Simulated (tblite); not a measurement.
# C3H9FSSi2: the cost of one run

The runs use tblite 0.8.0 and PySCF 2.14.0, with density-fitted response routines of our own; the level of theory stands in each step. All values are computed, except where a source is named. Atoms count from 0, in the outputs and in this text.

**1. The starting structure**

16 atoms, charge 0, multiplicity 1; geometry from: force field or distance geometry start.

Bonds of the start (Å): F0–C1 1.37, C1–C2 1.50, C2–Si3 1.88, C1–Si4 1.86, Si4–C5 1.86, C5–S6 1.82, S6–C1 1.83, C2–H7 1.11, C2–H8 1.12, Si3–H9 1.48, Si3–H10 1.48, Si3–H11 1.47, Si4–H12 1.47, Si4–H13 1.47, C5–H14 1.12, C5–H15 1.12.

**2. Optimising the geometry with GFN2-xTB**

Job settings and geometry (Å):

```
{"job": {"kind": "relax", "xc": "GFN2-xTB", "basis": "xTB"}, "charge": 0, "multiplicity": 1}
F     -0.304700     1.045900    -1.617200
C      0.180200     0.094300    -0.760200
C     -0.800500    -1.022400    -0.534600
Si    -2.411300    -0.367200     0.184100
Si     0.974300     0.814100     0.764100
C      2.673800     0.404900     0.121700
S      1.854100    -0.487200    -1.232400
H     -0.374000    -1.845800     0.067200
H     -1.040600    -1.442100    -1.547300
H     -2.398200    -0.481100     1.655800
H     -3.566300    -1.150100    -0.295500
H     -2.617900     1.048700    -0.132200
H      0.559600     0.145700     2.006900
H      0.779300     2.269300     0.773300
H      3.265700     1.266100    -0.280900
H      3.219100    -0.284300     0.815600
```

Launch:

```
> OMP_NUM_THREADS=1 python probes_run.py task.json out
```

This one command runs all jobs of the session in turn.

**Question.** How long does this first job take on 1 thread of Intel Xeon, shared host, and how much memory does it need?

About 1.2 s, with a peak of 0.18 GiB.
